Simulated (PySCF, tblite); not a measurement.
# C₇H₉N₃: geometry, infrared bands and NMR shifts

Wanted: the infrared bands and NMR shifts of C₇H₉N₃ (`C=Cn1ncc(C2CC2)n1`), by calculation.

Programs: tblite 0.8.0 and PySCF 2.14.0, with density-fitted response routines of our own. Each step states its level of theory. These are calculated values for one molecule in the gas phase, unless marked as measured. Atoms are numbered from 0 throughout.

## Step 1: The starting structure

19 atoms, charge 0, multiplicity 1; geometry from: force field or distance geometry start.

Bonds of the start (Å): C0–C1 1.34, C1–N2 1.39, N2–N3 1.35, N3–C4 1.35, C4–C5 1.37, C5–C6 1.48, C6–C7 1.51, C7–C8 1.50, C5–N9 1.33, N9–N2 1.33, C8–C6 1.53, C0–H10 1.08, C0–H11 1.10, C1–H12 1.08, C4–H13 1.08, C6–H14 1.10, C7–H15 1.12, C7–H16 1.13, C8–H17 1.12, C8–H18 1.11.

## Step 2: Geometry optimisation with GFN2-xTB

What the job is given:

```
{"job": {"kind": "relax", "xc": "GFN2-xTB", "basis": "xTB"}, "charge": 0, "multiplicity": 1}
C      3.922200    -0.224300     0.291500
C      3.007600    -0.664400    -0.586200
N      1.641400    -0.484100    -0.388600
N      0.718600    -0.922600    -1.274400
C     -0.514400    -0.611000    -0.829300
C     -0.353300     0.066100     0.349800
C     -1.487600     0.597600     1.146100
C     -2.579400     1.189400     0.286600
C     -2.816700    -0.130000     0.962600
N      0.956500     0.115200     0.577900
H      4.962500    -0.417400     0.062400
H      3.615800     0.316200     1.201800
H      3.372900    -1.199200    -1.450800
H     -1.415300    -0.858300    -1.363400
H     -1.309000     1.134000     2.092000
H     -3.106700     2.113700     0.633100
H     -2.445400     1.178300    -0.834000
H     -2.753400    -1.002600     0.262500
H     -3.426100    -0.187500     1.883200
```

Started as:

```console
OMP_NUM_THREADS=1 python probes_run.py task.json out
```

The driver reads the jobs from task.json and runs them one after another.

Output:

```text
step      E/eV     max force
  0    -768.84000    3.843
  1    -769.25211    1.583
  2    -769.37730    1.170
  3    -769.45173    0.867
  4    -769.50224    0.606
  5    -769.53394    0.506
  6    -769.55759    0.403
  7    -769.58035    0.356
  8    -769.59294    0.226
  9    -769.60100    0.198
 10    -769.60735    0.212
 11    -769.61241    0.191
 12    -769.61672    0.148
 13    -769.62025    0.143
 14    -769.62294    0.146
 15    -769.62536    0.147
 16    -769.62839    0.159
 17    -769.63279    0.176
 18    -769.63822    0.200
 19    -769.64302    0.148
 20    -769.64631    0.124
 21    -769.64902    0.139
 22    -769.65244    0.139
 23    -769.65644    0.170
 24    -769.65990    0.126
 25    -769.66262    0.132
 26    -769.66524    0.143
 27    -769.66766    0.117
 28    -769.66946    0.096
 29    -769.67041    0.057
 30    -769.67090    0.049
 31    -769.67132    0.046
 32    -769.67181    0.065
 33    -769.67236    0.071
 34    -769.67286    0.053
 35    -769.67320    0.033
 36    -769.67342    0.027
 37    -769.67361    0.031
 38    -769.67384    0.037
 39    -769.67414    0.047
 40    -769.67445    0.039
 41    -769.67470    0.036
 42    -769.67491    0.038
 43    -769.67509    0.034
 44    -769.67525    0.031
 45    -769.67541    0.026
 46    -769.67553    0.028
 47    -769.67562    0.022
 48    -769.67566    0.013
 49    -769.67569    0.010
```

Along the way: (not every step is listed)

```tsv
step	energy from step 0 (eV)	largest force (eV/Å)
0	0.0000	3.8434
1	-0.4121	1.5825
2	-0.5373	1.1697
3	-0.6117	0.8666
4	-0.6622	0.6062
5	-0.6939	0.5057
6	-0.7176	0.4025
7	-0.7403	0.3555
8	-0.7529	0.2261
11	-0.7724	0.1912
14	-0.7829	0.1461
17	-0.7928	0.1755
20	-0.8063	0.1243
23	-0.8164	0.1699
26	-0.8252	0.1434
29	-0.8304	0.0568
32	-0.8318	0.0655
35	-0.8332	0.0333
38	-0.8338	0.0374
41	-0.8347	0.0357
44	-0.8352	0.0305
45	-0.8354	0.0264
46	-0.8355	0.0278
47	-0.8356	0.0217
48	-0.8357	0.0134
49	-0.8357	0.0098
```

Close pairs (by a distance rule), those that changed most:

```tsv
bond	before (Å)	after (Å)	change (Å)
C7–H16	1.129	1.079	-0.049
C4–C5	1.369	1.412	+0.042
C8–H17	1.121	1.079	-0.041
C7–H15	1.119	1.079	-0.040
N2–N3	1.352	1.319	-0.033
N3–C4	1.347	1.318	-0.030
C0–H11	1.102	1.075	-0.027
C8–H18	1.106	1.079	-0.026
```

The end geometry stands in the next job.

## Step 3: Vibrational analysis with GFN2-xTB

What the job is given:

```
{"job": {"kind": "ir", "xc": "GFN2-xTB", "basis": "xTB"}, "charge": 0, "multiplicity": 1}
C      3.774349    -0.167396     0.394517
C      2.961657    -0.655785    -0.529486
N      1.585574    -0.524674    -0.471275
N      0.802964    -1.014062    -1.413723
C     -0.419804    -0.700012    -1.035699
C     -0.338809     0.005181     0.184498
C     -1.399251     0.578915     1.010802
C     -2.585399     1.230370     0.347901
C     -2.755255    -0.074076     1.051413
N      0.944617     0.092721     0.504591
H      4.838620    -0.286389     0.317442
H      3.382895     0.361116     1.245402
H      3.285008    -1.195483    -1.406694
H     -1.272932    -0.974889    -1.619812
H     -1.023692     1.024149     1.922753
H     -2.990656     2.121521     0.801682
H     -2.615142     1.237518    -0.731063
H     -2.905053    -0.961113     0.455101
H     -3.279496    -0.088362     1.994515
```

Output:

```text
mode    cm-1     km/mol
  1      48.4      0.16
  2     119.2      0.13
  3     127.6      0.85
  4     143.3      0.79
  5     208.1      0.55
  6     236.0      2.38
  7     394.0      0.06
  8     418.0      0.26
  9     491.9      2.86
 10     617.5      6.38
 11     623.0      2.23
 12     686.2      0.01
 13     702.7      4.08
 14     725.6      6.22
 15     804.1      0.10
 16     823.4      3.93
 17     862.2     10.87
 18     866.3      3.59
 19     955.8      1.66
 20     960.8      8.76
 21     986.6     40.31
 22     994.4     32.71
 23    1032.3      9.96
 24    1042.1     61.03
 25    1052.2      7.25
 26    1068.3      1.50
 27    1071.6     14.13
 28    1094.9      0.56
 29    1134.0     15.52
 30    1154.9      0.18
 31    1226.4     18.51
 32    1235.1      0.26
 33    1315.6     49.95
 34    1329.1     83.76
 35    1342.9     12.04
 36    1375.6     30.68
 37    1406.5     21.67
 38    1435.9      0.02
 39    1451.7     39.33
 40    1482.3      4.31
 41    1549.6     47.05
 42    1684.6     50.68
 43    3067.7      9.91
 44    3091.8     16.50
 45    3093.4     34.64
 46    3095.2      0.31
 47    3098.7      5.69
 48    3114.6     59.85
 49    3129.4      2.09
 50    3169.3     16.49
 51    3191.6     17.03
```

Which atoms move in the most intense modes:

```tsv
cm⁻¹	km/mol	atoms
987	40.3	N3 22 %, H10 16 %, H13 13 %, H11 10 %
1042	61.0	C4 22 %, N9 20 %, H14 12 %, H13 12 %
1316	50.0	N2 36 %, N3 14 %, H12 13 %, H11 11 %
1329	83.8	N2 35 %, N9 16 %
1452	39.3	N3 30 %, C4 29 %, C5 22 %
1550	47.0	C5 51 %, C6 14 %, N9 14 %, C4 12 %
1685	50.7	C1 52 %, C0 39 %
3115	59.9	H17 23 %, H15 23 %, H18 21 %, H16 20 %
```

## Step 4: Chemical shifts: PBE0/pcSseg-1

The job, as its differences from that of step 3:

```diff
@@ -1,2 +1,2 @@
-{"job": {"kind": "ir", "xc": "GFN2-xTB", "basis": "xTB"}, "charge": 0, "multiplicity": 1}
+{"job": {"kind": "nmr", "xc": "PBE0", "basis": "pcSseg-1"}, "charge": 0, "multiplicity": 1}
 C      3.774349    -0.167396     0.394517
```

Level: GIAO PBE0/pcSseg-1 NMR shielding, non-relativistic, gas phase.

Output:

```text
coarse grid: 16368 points
cycle   1  E = -435.6457304558  dE =  2.069e+00  |g| = 5.701e-01  |ddm| = 4.165e+00
cycle   2  E = -435.5427143206  dE =  1.030e-01  |g| = 9.180e-01  |ddm| = 1.042e+00
cycle   3  E = -435.7159677241  dE = -1.733e-01  |g| = 1.367e-01  |ddm| = 6.884e-01
cycle   4  E = -435.7196192638  dE = -3.652e-03  |g| = 6.298e-02  |ddm| = 1.664e-01
cycle   5  E = -435.7205025814  dE = -8.833e-04  |g| = 1.678e-02  |ddm| = 5.781e-02
cycle   6  E = -435.7205634561  dE = -6.087e-05  |g| = 4.919e-03  |ddm| = 1.765e-02
cycle   7  E = -435.7205688272  dE = -5.371e-06  |g| = 1.361e-03  |ddm| = 4.920e-03
final grid: 159784 points
cycle   8  E = -435.7764863300  dE = -4.744e-05  |g| = 8.106e-03  |ddm| = 4.056e-02
cycle   9  E = -435.7764830177  dE =  3.312e-06  |g| = 9.013e-03  |ddm| = 1.607e-02
cycle  10  E = -435.7765028675  dE = -1.985e-05  |g| = 1.585e-03  |ddm| = 8.214e-03
cycle  11  E = -435.7765034129  dE = -5.454e-07  |g| = 4.412e-04  |ddm| = 1.414e-03
cycle  12  E = -435.7765034527  dE = -3.986e-08  |g| = 1.357e-04  |ddm| = 4.520e-04
cycle  13  E = -435.7765034571  dE = -4.338e-09  |g| = 3.575e-05  |ddm| = 1.431e-04
cycle  14  E = -435.7765034573  dE = -2.385e-10  |g| = 1.490e-05  |ddm| = 3.892e-05
converged SCF energy = -435.7765034573

GIAO shielding tensors (ppm)
atom      isotropic    diamagn.    paramagn.     s11        s22        s33       span
  0 C       79.130     256.031    -176.901    -22.613     86.230    173.773    196.385
  1 C       47.640     245.603    -197.964    -60.965     82.641    121.242    182.207
  2 N      -16.508     335.968    -352.477   -106.607    -19.682     76.764    183.371
  3 N     -102.343     326.147    -428.490   -346.482   -119.902    159.355    505.837
  4 C       54.163     253.118    -198.955    -31.087     58.688    134.887    165.973
  5 C       27.373     250.908    -223.535    -32.750      1.492    113.377    146.128
  6 C      175.799     243.147     -67.348    140.274    162.634    224.489     84.215
  7 C      173.622     254.353     -80.730    138.990    173.895    207.982     68.993
  8 C      174.732     255.280     -80.548    142.104    173.978    208.113     66.010
  9 N      -74.396     328.271    -402.667   -285.669   -117.087    179.568    465.238
 10 H       26.512      26.191       0.321     25.217     25.259     29.060      3.843
 11 H       25.311      34.025      -8.714     22.190     24.378     29.364      7.175
 12 H       24.372      29.331      -4.959     21.041     24.160     27.915      6.874
 13 H       24.614      32.928      -8.314     21.521     22.973     29.347      7.826
 14 H       29.457      31.209      -1.752     21.365     28.031     38.975     17.610
 15 H       30.584      29.944       0.640     24.789     26.327     40.636     15.848
 16 H       31.133      31.799      -0.665     25.260     29.165     38.976     13.716
 17 H       31.037      31.868      -0.831     25.068     29.005     39.039     13.971
 18 H       30.577      29.842       0.734     24.712     26.371     40.647     15.935
```

Run time: 52 s. Hardware: 1 thread of Arm Neoverse V1, shared host; peak memory 0.85 GiB.

The references, computed at this level on geometries of the same kind, shield at (ppm): ¹H TMS 31.72, ¹³C TMS 186.9, ¹⁵N NH3 267.7. Their shielding less the atom's gives the shift. The references are single molecules in the gas phase, so shifts against H2O, NH3 or PH3 are not on the usual liquid scales. Atoms listed in one row are averaged.

```tsv
atoms	environment	σ (ppm)	δ (ppm)	δ scaled to CDCl3
C5	substituted aromatic carbon next to a ring nitrogen	27.4	159.6	153.8
C1	alkene CH	47.6	139.3	134.0
C4	aromatic CH next to a ring nitrogen	54.2	132.8	127.7
C0	terminal =CH2 carbon	79.1	107.8	103.3
C7, C8	three-membered-ring carbon	174.2	12.7	10.5
C6	three-membered-ring carbon	175.8	11.1	8.9
H12	hydrogen on an alkene CH	24.37	7.34	7.03
H13	hydrogen on an aromatic CH next to a ring nitrogen	24.61	7.10	6.80
H11	hydrogen on a terminal =CH2 carbon	25.31	6.41	6.15
H10	hydrogen on a terminal =CH2 carbon	26.51	5.21	5.01
H14	hydrogen on a three-membered-ring carbon	29.46	2.26	2.24
H15, H18	hydrogen on a three-membered-ring carbon	30.58	1.14	1.18
H16, H17	hydrogen on a three-membered-ring carbon	31.09	0.63	0.70
N3	pyridine-type nitrogen of an azole	-102.3	370.1	–
N9	pyridine-type nitrogen of an azole	-74.4	342.1	–
N2	pyrrole-type ring nitrogen	-16.5	284.2	–
```

The scaled column applies a straight-line fit of computed shieldings to shifts measured in CDCl3 (root-mean-square error 0.16 ppm for H, 1.9 ppm for C).

The run also stored atomic charges by several schemes (e):

```tsv
atoms	Mulliken	IAO	Hirshfeld	ESP fit
C0	-0.18	-0.34	-0.11	-0.38
C1	0.13	-0.05	0.00	-0.34
N2	-0.25	0.16	0.09	0.88
N3	-0.20	-0.22	-0.13	-0.64
C4	0.04	-0.12	-0.03	0.09
C5	0.15	0.08	0.03	0.17
C6	-0.20	-0.14	-0.04	-0.15
C7, C8	-0.17	-0.29	-0.08	-0.26
N9	-0.25	-0.25	-0.12	-0.55
```

Mayer bond orders: C0–C1 1.91, C1–N2 0.94, N2–N3 1.20, N3–C4 1.53, C4–C5 1.26, C5–C6 1.07, C6–C7 0.93, C7–C8 0.97, C5–N9 1.48, N9–N2 1.20, C8–C6 0.94.

Ring of atoms N2, N3, C4, C5, N9: NICS(0) -11.3, NICS(1) -12.2, NICS(1)zz -28.9 ppm.

Ring of atoms C6, C7, C8: NICS(0) -42.4, NICS(1) -7.5, NICS(1)zz -23.4 ppm.

In rings of three or four atoms NICS is ruled by the nearby σ bonds, so it says little on aromaticity.

The fields below are evaluated on a grid from the run's orbitals.

Frontier orbitals at PBE0/pcSseg-1, with the share of their density that lies nearest to each atom:

```tsv
orbital	energy (eV)	lies on
HOMO	-6.69	C0 21 %; N2 17 %; C4, C5 about 14 % each
LUMO	-0.96	C0 17 %; N3, N9 about 16 % each; C1 13 %
```

ELF in a plane through or near 13 of the atoms.

Ten even steps from '0' (0.00) to '9' (1.00):
```
0000000000000000000000000000
0000000000000000000000000000
0000000000000000000000000000
0000000000000000000000000000
0000000684000007970000000000
0000003998012009991000000000
0004975998088309991000000000
0009996694199506971000000000
0019993550275647215530000000
0006985773365819646962000000
0000002488364425414763000000
0000007837261496101321000000
0000079980546445200000000000
0000079950742639910000000000
0000007603997299960000000000
0000000003885079960000000000
0000000000331017600000000000
0000000000000000000000000000
0000000000000000000000000000
0000000000000000000000000000
```
The map spans 14.7 Å across and 9.7 Å up, centred on the molecule. Atoms in the plane (x, y in Å): C0 (-3.7, 0.9), C1 (-3.1, -0.3), N2 (-1.7, -0.5), N3 (-1.2, -1.7), C4 (0.1, -1.4), C5 (0.3, 0.0), C6 (1.6, 0.7), N9 (-0.9, 0.5), H10 (-4.8, 0.9), H11 (-3.1, 1.8), H12 (-3.6, -1.3), H13 (0.9, -2.2), H14 (1.4, 1.8).

log10 of the density (e/Å³) in the same plane.

Values, 10 rows by 14 columns:
```
-4.0 -4.0 -4.0 -4.0 -4.0 -4.0 -4.0 -4.0 -4.0 -4.0 -4.0 -4.0 -4.0 -4.0
-4.0 -4.0 -4.0 -3.8 -3.6 -4.0 -4.0 -4.0 -3.5 -3.9 -4.0 -4.0 -4.0 -4.0
-4.0 -4.0 -3.0 -2.0 -1.5 -2.6 -2.8 -2.4 -1.5 -2.2 -3.4 -4.0 -4.0 -4.0
-4.0 -2.8 -1.3 -0.4  0.3 -1.4 -0.9 -1.3  0.2 -1.1 -1.9 -2.8 -4.0 -4.0
-4.0 -2.4 -0.5  0.5  0.0 -0.6  1.3 -0.2  1.0  0.0 -0.7 -2.0 -4.0 -4.0
-4.0 -3.2 -1.9 -0.4  1.6  0.9  0.0  0.7 -0.4 -0.2 -0.6 -2.0 -4.0 -4.0
-4.0 -4.0 -2.6 -0.4 -0.2  0.0  0.5  1.3 -0.8 -1.5 -1.8 -2.8 -4.0 -4.0
-4.0 -4.0 -3.4 -1.8 -1.7 -0.4 -0.1 -0.2 -0.4 -2.5 -3.2 -4.0 -4.0 -4.0
-4.0 -4.0 -4.0 -3.8 -3.3 -2.0 -1.9 -1.9 -1.9 -3.5 -4.0 -4.0 -4.0 -4.0
-4.0 -4.0 -4.0 -4.0 -4.0 -4.0 -4.0 -3.8 -3.9 -4.0 -4.0 -4.0 -4.0 -4.0
```
The map spans 14.7 Å across and 9.7 Å up, centred on the molecule. Atoms in the plane (x, y in Å): C0 (-3.7, 0.9), C1 (-3.1, -0.3), N2 (-1.7, -0.5), N3 (-1.2, -1.7), C4 (0.1, -1.4), C5 (0.3, 0.0), C6 (1.6, 0.7), N9 (-0.9, 0.5), H10 (-4.8, 0.9), H11 (-3.1, 1.8), H12 (-3.6, -1.3), H13 (0.9, -2.2), H14 (1.4, 1.8).

On the surface of density 0.002 e/bohr³ the electrostatic potential runs from -1.36 V near N3 to 1.14 V near H13.

## Step 5: What came out

| quantity | value |
| --- | --- |
| strongest single infrared mode (GFN2-xTB) | 1329 cm⁻¹, 84 km/mol |
| zero-point energy (GFN2-xTB) | 94.8 kcal/mol |
| ¹³C shifts against TMS (PBE0/pcSseg-1) | 159.6, 139.3, 132.8, 107.8, 12.7, 11.1 ppm |
| ¹H shifts against TMS (PBE0/pcSseg-1) | 7.34, 7.10, 6.41, 5.21, 2.26, 1.14, 0.63 ppm |
| ¹⁵N shifts against NH3 (PBE0/pcSseg-1) | 370.1, 342.1, 284.2 ppm |
| surface potential, least and greatest | -1.36 V and 1.14 V |

**Reading.** Relaxing lowered the energy by 0.836 eV in 49 steps; the bonded pair that moved most is C7–H16, from 1.129 to 1.079 Å. All 51 modes are real, so the xTB geometry is a minimum. The strongest single mode, at 1329 cm⁻¹, is spread over many atoms; the largest shares are those of N2, N9. Unscaled tight-binding wavenumbers are off by several per cent, some by more. Its intensities can rank the bands wrongly. At PBE0/pcSseg-1: Shielding is most anisotropic at N3 (span 506 ppm, paramagnetic term -428 ppm). NICS(1)zz of -29 ppm above the planar ring from N2 marks a diatropic (aromatic) ring current. By nearest atom (PBE0/pcSseg-1), the HOMO sits on C0 21 %; N2 17 % and the LUMO on C0 17 %; N3, N9 about 16 % each.
